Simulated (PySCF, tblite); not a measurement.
# C4H9BO: geometry, infrared bands and NMR shifts

Aim: predict the infrared bands and NMR shifts of C4H9BO (`CB[C@@H]1CCO1`).

The runs use tblite 0.8.0 and PySCF 2.14.0, with density-fitted response routines of our own; the level of theory stands in each step. All values are computed, except where a source is named. Atoms are numbered from 0 throughout.

### 1 The molecule as given

15 atoms, charge 0, multiplicity 1; geometry from: force field or distance geometry start.

Bonds of the start (Å): C0–B1 1.61, B1–C2 1.58, C2–C3 1.50, C3–C4 1.52, C4–O5 1.41, O5–C2 1.42, C0–H6 1.11, C0–H7 1.11, C0–H8 1.12, B1–H9 1.18, C2–H10 1.10, C3–H11 1.11, C3–H12 1.08, C4–H13 1.10, C4–H14 1.12.

### 2 Geometry optimisation with GFN2-xTB

Job settings and geometry (Å):

```
{"job": {"kind": "relax", "xc": "GFN2-xTB", "basis": "xTB"}, "charge": 0, "multiplicity": 1}
C      2.374000    -0.203100     0.153400
B      1.109500     0.588200    -0.462900
C     -0.318200     0.449800     0.205700
C     -1.031000    -0.846900    -0.025300
C     -2.205200     0.115100     0.062100
O     -1.354000     1.045400    -0.560400
H      2.518200    -1.116400    -0.456000
H      2.200900    -0.416900     1.223700
H      3.289500     0.414300    -0.009300
H      1.355400     1.662900    -0.888500
H     -0.406100     0.823400     1.235400
H     -1.061300    -1.544600     0.839400
H     -0.986900    -1.291600    -1.009400
H     -3.083800    -0.168700    -0.531700
H     -2.405600     0.497100     1.093400
```

Run with:

```sh
OMP_NUM_THREADS=1 python probes_run.py task.json out
```

One launch serves the whole session: the jobs run in the order shown.

The program printed:

```text
step      E/eV     max force
  0    -499.60463    4.039
  1    -500.03885    1.906
  2    -500.25875    0.997
  3    -500.40714    0.726
  4    -500.46349    0.596
  5    -500.50913    0.502
  6    -500.53971    0.493
  7    -500.57391    0.558
  8    -500.59698    0.430
  9    -500.61468    0.361
 10    -500.62796    0.355
 11    -500.64105    0.378
 12    -500.65589    0.421
 13    -500.66835    0.260
 14    -500.67626    0.264
 15    -500.68311    0.269
 16    -500.69133    0.279
 17    -500.70014    0.253
 18    -500.70838    0.201
 19    -500.71580    0.222
 20    -500.72376    0.336
 21    -500.73310    0.343
 22    -500.74212    0.233
 23    -500.74947    0.201
 24    -500.75655    0.250
 25    -500.76483    0.319
 26    -500.77295    0.243
 27    -500.77858    0.187
 28    -500.78197    0.192
 29    -500.78363    0.263
 30    -500.78741    0.254
 31    -500.79056    0.178
 32    -500.79548    0.103
 33    -500.79683    0.123
 34    -500.79882    0.079
 35    -500.79965    0.077
 36    -500.80057    0.069
 37    -500.80137    0.087
 38    -500.80215    0.084
 39    -500.80283    0.063
 40    -500.80349    0.075
 41    -500.80412    0.077
 42    -500.80467    0.061
 43    -500.80510    0.059
 44    -500.80545    0.046
 45    -500.80580    0.044
 46    -500.80614    0.051
 47    -500.80651    0.052
 48    -500.80692    0.052
 49    -500.80741    0.065
 50    -500.80798    0.074
 51    -500.80858    0.067
 52    -500.80915    0.051
 53    -500.80960    0.057
 54    -500.81000    0.049
 55    -500.81042    0.055
 56    -500.81093    0.053
 57    -500.81146    0.048
 58    -500.81195    0.043
 59    -500.81240    0.049
 60    -500.81286    0.063
 61    -500.81337    0.073
 62    -500.81384    0.064
 63    -500.81417    0.036
 64    -500.81437    0.037
 65    -500.81451    0.033
 66    -500.81460    0.041
 67    -500.81472    0.028
 68    -500.81487    0.025
 69    -500.81498    0.022
 70    -500.81507    0.023
 71    -500.81515    0.023
 72    -500.81522    0.021
 73    -500.81528    0.018
 74    -500.81533    0.014
 75    -500.81537    0.014
 76    -500.81541    0.013
 77    -500.81545    0.016
 78    -500.81551    0.019
 79    -500.81558    0.018
 80    -500.81568    0.023
 81    -500.81583    0.036
 82    -500.81610    0.053
 83    -500.81656    0.068
 84    -500.81722    0.071
 85    -500.81789    0.066
 86    -500.81851    0.073
 87    -500.81870    0.092
 88    -500.81986    0.068
 89    -500.82037    0.040
 90    -500.82093    0.057
 91    -500.82126    0.038
 92    -500.82152    0.042
 93    -500.82182    0.031
 94    -500.82204    0.034
 95    -500.82211    0.022
 96    -500.82217    0.016
 97    -500.82222    0.026
 98    -500.82226    0.024
 99    -500.82229    0.016
100    -500.82232    0.010
101    -500.82234    0.010
```

Along the way: (not every step is listed)

```csv
step,energy from step 0 (eV),largest force (eV/Å)
0,0.0000,4.0386
1,-0.4342,1.9056
2,-0.6541,0.9973
3,-0.8025,0.7256
4,-0.8589,0.5958
5,-0.9045,0.5020
6,-0.9351,0.4931
7,-0.9693,0.5576
8,-0.9923,0.4296
16,-1.0867,0.2792
24,-1.1519,0.2499
32,-1.1909,0.1035
40,-1.1989,0.0755
48,-1.2023,0.0521
56,-1.2063,0.0531
64,-1.2097,0.0371
72,-1.2106,0.0213
80,-1.2111,0.0230
88,-1.2152,0.0677
96,-1.2175,0.0162
97,-1.2176,0.0264
98,-1.2176,0.0241
99,-1.2177,0.0164
100,-1.2177,0.0102
101,-1.2177,0.0099
```

Distances of close pairs at the start and the end, largest changes first:

```csv
bond,before (Å),after (Å),change (Å)
C2–C3,1.498,1.547,+0.049
C0–B1,1.614,1.568,-0.046
C2–O5,1.419,1.452,+0.033
C0–H8,1.116,1.090,-0.027
C3–H11,1.111,1.087,-0.025
C4–H14,1.118,1.096,-0.022
C0–H7,1.105,1.087,-0.018
C4–O5,1.406,1.424,+0.018
```

The next job starts from the end point, and lists it.

### 3 Vibrational analysis with GFN2-xTB

Job settings and geometry (Å):

```
{"job": {"kind": "ir", "xc": "GFN2-xTB", "basis": "xTB"}, "charge": 0, "multiplicity": 1}
C      2.279894    -0.241673    -0.063601
B      1.093916     0.738152    -0.368527
C     -0.256331     0.584516     0.429739
C     -1.019687    -0.759270     0.367391
C     -2.197813     0.089620    -0.108913
O     -1.425307     1.285128    -0.072085
H      2.563743    -0.782780    -0.965966
H      2.077781    -0.973696     0.714383
H      3.168860     0.318344     0.224989
H      1.204454     1.579362    -1.172817
H     -0.085761     0.888903     1.476096
H     -1.159625    -1.268028     1.317540
H     -0.637046    -1.459849    -0.370667
H     -2.562659    -0.128348    -1.117509
H     -3.048834     0.137607     0.579472
```

The program printed:

```text
mode    cm-1     km/mol
  1      55.1      0.36
  2      80.1      4.50
  3      86.9      1.29
  4     158.3      0.92
  5     282.8      1.93
  6     382.6      2.76
  7     616.9      8.45
  8     690.5      4.86
  9     797.0     39.28
 10     813.4     27.33
 11     822.4     46.60
 12     886.9     11.31
 13     968.4     38.70
 14    1008.0     96.86
 15    1020.5     16.51
 16    1041.3      3.07
 17    1066.1     88.74
 18    1096.9     19.77
 19    1122.2      7.76
 20    1154.3     72.91
 21    1166.6      1.60
 22    1188.7      9.33
 23    1223.8      4.41
 24    1261.6     22.29
 25    1271.8      4.35
 26    1378.0     37.92
 27    1468.6      0.48
 28    1479.1      1.11
 29    1488.2      4.03
 30    1490.2      4.76
 31    2661.4    102.02
 32    2816.5     53.19
 33    2901.4     52.61
 34    2934.5     65.95
 35    3000.2     17.49
 36    3017.6     25.23
 37    3018.4     32.98
 38    3023.7     31.32
 39    3039.8     37.67
```

The strongest bands and the atoms that carry them (share of the mass-weighted mode):

```csv
cm⁻¹,km/mol,atoms
822,46.6,"H13 16 %, H11 11 %, H14 11 %, B1 11 %"
1008,96.9,"C2 27 %, O5 23 %, B1 11 %"
1066,88.7,"O5 35 %, C4 30 %, C2 10 %"
1154,72.9,"B1 32 %, H10 26 %, H9 11 %"
2661,102.0,H9 92 %
2816,53.2,H10 93 %
2901,52.6,"H14 65 %, H13 25 %"
2934,66.0,"H13 68 %, H14 28 %"
```

### 4 Shielding tensors: PBE0/pcSseg-1

Settings changed since step 3:

```diff
@@ -1,2 +1,2 @@
-{"job": {"kind": "ir", "xc": "GFN2-xTB", "basis": "xTB"}, "charge": 0, "multiplicity": 1}
+{"job": {"kind": "nmr", "xc": "PBE0", "basis": "pcSseg-1"}, "charge": 0, "multiplicity": 1}
 C      2.279894    -0.241673    -0.063601
```

With the program's defaults for keys left out, this is: GIAO PBE0/pcSseg-1 NMR shielding, non-relativistic, gas phase.

The program printed:

```text
coarse grid: 12096 points
cycle   1  E = -257.3931977146  dE =  6.293e-01  |g| = 6.210e-01  |ddm| = 3.252e+00
cycle   2  E = -257.3219637955  dE =  7.123e-02  |g| = 8.926e-01  |ddm| = 1.285e+00
cycle   3  E = -257.4715974450  dE = -1.496e-01  |g| = 1.031e-01  |ddm| = 8.270e-01
cycle   4  E = -257.4735237380  dE = -1.926e-03  |g| = 3.432e-02  |ddm| = 8.718e-02
cycle   5  E = -257.4737953464  dE = -2.716e-04  |g| = 5.582e-03  |ddm| = 2.942e-02
cycle   6  E = -257.4738018843  dE = -6.538e-06  |g| = 1.253e-03  |ddm| = 5.170e-03
final grid: 115600 points
cycle   7  E = -257.5196705904  dE = -2.531e-05  |g| = 1.242e-02  |ddm| = 2.509e-02
cycle   8  E = -257.5196369858  dE =  3.360e-05  |g| = 1.845e-02  |ddm| = 1.895e-02
cycle   9  E = -257.5197013948  dE = -6.441e-05  |g| = 1.607e-03  |ddm| = 1.176e-02
cycle  10  E = -257.5197019383  dE = -5.435e-07  |g| = 1.403e-04  |ddm| = 1.392e-03
cycle  11  E = -257.5197019421  dE = -3.779e-09  |g| = 4.074e-05  |ddm| = 1.557e-04
cycle  12  E = -257.5197019424  dE = -3.430e-10  |g| = 1.786e-05  |ddm| = 5.116e-05
converged SCF energy = -257.5197019424

GIAO shielding tensors (ppm)
atom      isotropic    diamagn.    paramagn.     s11        s22        s33       span
  0 C      176.659     253.272     -76.612    149.477    182.374    198.127     48.650
  1 B       10.483     190.230    -179.747    -57.829    -28.696    117.973    175.803
  2 C       98.654     248.565    -149.910     68.258     82.352    145.353     77.095
  3 C      160.280     248.683     -88.403    132.196    160.719    187.925     55.730
  4 C      116.253     247.165    -130.912     89.420     93.074    166.264     76.843
  5 O      299.228     398.259     -99.031    211.098    321.640    364.945    153.846
  6 H       30.843      29.666       1.177     27.146     28.551     36.831      9.685
  7 H       30.857      32.489      -1.632     27.316     30.916     34.338      7.022
  8 H       30.879      28.416       2.463     26.880     28.449     37.309     10.429
  9 H       23.631      29.983      -6.352     17.236     26.089     27.569     10.333
 10 H       26.205      31.032      -4.827     23.097     25.806     29.712      6.614
 11 H       28.659      30.639      -1.980     25.765     27.295     32.917      7.152
 12 H       29.124      31.805      -2.681     27.067     28.018     32.286      5.219
 13 H       27.070      29.306      -2.236     24.338     25.405     31.466      7.128
 14 H       26.820      28.657      -1.837     23.993     25.284     31.182      7.188
```

Wall time 38 s (1 thread of Arm Neoverse N1, shared host); peak memory 0.7 GiB.

The references, computed at this level on geometries of the same kind, shield at (ppm): ¹H TMS 31.72, ¹³C TMS 186.9, ¹⁷O H2O 336.1, ¹¹B BF3·OEt2 100.1. Their shielding less the atom's gives the shift. The references are single molecules in the gas phase, so shifts against H2O, NH3, PH3, H3PO4 or CFCl3 are not on the usual liquid scales and can be off by tens of ppm. Atoms listed in one row are averaged.

```csv
atoms,environment,σ (ppm),δ (ppm),δ scaled to CDCl3
C2,sp3 CH bonded to B and O,98.7,88.3,84.2
C4,sp3 CH2 bonded to O,116.3,70.7,67.1
C3,sp3 CH2 in a ring,160.3,26.6,24.1
C0,methyl carbon bonded to B,176.7,10.3,8.1
H9,hydrogen on a boron bonded to 2 C,23.63,8.09,–
H10,hydrogen on an sp3 CH bonded to B and O,26.20,5.51,5.30
H14,hydrogen on an sp3 CH2 bonded to O,26.82,4.90,4.72
H13,hydrogen on an sp3 CH2 bonded to O,27.07,4.65,4.49
H11,hydrogen on an sp3 CH2 in a ring,28.66,3.06,2.99
H12,hydrogen on an sp3 CH2 in a ring,29.12,2.59,2.55
"H6, H7, H8",hydrogen on a methyl carbon bonded to B,30.86,0.86,0.91
B1,"boron bonded to 2 C, H",10.5,89.6,–
O5,ether oxygen,299.2,36.9,–
```

The scaled column applies a straight-line fit of computed shieldings to shifts measured in CDCl3 (root-mean-square error 0.16 ppm for H, 1.9 ppm for C).

Charges from the same density, by scheme (e):

```csv
atoms,Mulliken,IAO,Hirshfeld,ESP fit
C0,-0.53,-0.58,-0.19,-0.62
B1,0.33,0.21,0.18,0.35
C2,-0.08,-0.04,-0.02,0.50
C3,-0.31,-0.29,-0.07,-0.48
C4,0.10,-0.04,0.00,0.44
O5,-0.52,-0.43,-0.18,-0.62
```

Mayer bond orders: C0–B1 1.04, B1–C2 0.96, C2–C3 1.03, C3–C4 1.04, C4–O5 0.95, O5–C2 0.87.

Ring of atoms C2, C3, C4, O5: NICS(0) 0.5, NICS(1) 2.1, NICS(1)zz 5.2 ppm (means of both faces).

The fields below are evaluated on a grid from the run's orbitals.

Frontier orbitals at PBE0/pcSseg-1, with the share of their density that lies nearest to each atom:

```csv
orbital,energy (eV),lies on
HOMO,-6.71,"O5 57 %; H10, H14 about 8 % each; C2 7 %"
LUMO,-1.02,B1 53 %; H9 15 %; H10 7 %
```

ELF in a plane through or near 6 of the atoms.

Ten even steps from ' ' (0.00) to '@' (1.00):
```
                                                        
                                                        
                                                        
                                ....                    
                ..::        ..**@@@@++                  
              --%%@@##      --@@@@@@@@::                
            ::##@@@@@@--    ==@@@@@@%%..                
            ::**@@@@@@--    --##@@@@==    ..--          
        --++++++%%@@##..  ..++**++++::::%%@@@@##        
      ::@@@@@@%%++++++..::--##%%++----##@@@@@@@@::      
      ==@@@@@@@@######==%%++**::--..--**@@@@@@@@::      
      ::@@@@@@%%++**--::@@%%::**####**--++%%@@**        
        --##++::..::....**##==******%%::    ..          
                  ::++++--::..==####%%==                
                ..**%%%%--    ::**%%**--                
                ..**%%##::    ..--==--..                
                  ..----..                              
                                                        
                                                        
                                                        
```
The map spans 11.5 Å across and 9.0 Å up, centred on the molecule. Atoms in the plane (x, y in Å): C2 (0.3, -0.4), O5 (1.4, -1.3), H7 (-2.0, 1.2), H8 (-3.2, -0.1), H11 (1.2, 1.6), H14 (3.1, 0.0).

On the surface of density 0.002 e/bohr³ the electrostatic potential runs from -1.88 V near O5 to 1.37 V near B1.

### 5 Summary of results

| quantity | value |
| --- | --- |
| strongest single infrared mode (GFN2-xTB) | 2661 cm⁻¹, 102 km/mol |
| zero-point energy (GFN2-xTB) | 77.2 kcal/mol |
| ¹³C shifts against TMS (PBE0/pcSseg-1) | 88.3, 70.7, 26.6, 10.3 ppm |
| ¹H shifts against TMS (PBE0/pcSseg-1, means over atoms taken as alike) | 8.09, 5.51, 4.90, 4.65, 3.06, 2.59, 0.86 ppm |
| ¹¹B shifts against BF3·OEt2 (PBE0/pcSseg-1) | 89.6 ppm |
| ¹⁷O shifts against H2O (PBE0/pcSseg-1) | 36.9 ppm |
| surface potential, least and greatest | -1.88 V and 1.37 V |

**Reading.** The optimisation took 101 steps and gained 1.218 eV; among the close pairs (by a distance rule), C2–C3 changed most, from 1.498 to 1.547 Å. No mode is imaginary among the 39: a minimum at this level. The strongest single mode, at 2661 cm⁻¹, moves mainly H9. GFN2-xTB is a fitted tight-binding method: band positions and strengths are rough. Its intensities can rank the bands wrongly. C2 (sp3 CH bonded to B and O) lies farthest downfield among carbon, at 88.3 ppm; pulled downfield by the heteroatom. At PBE0/pcSseg-1: The widest tensor belongs to B1: span 176 ppm, with a paramagnetic part of -180 ppm. By nearest atom (PBE0/pcSseg-1), the HOMO sits on O5 57 %; H10, H14 about 8 % each and the LUMO on B1 53 %; H9 15 %.
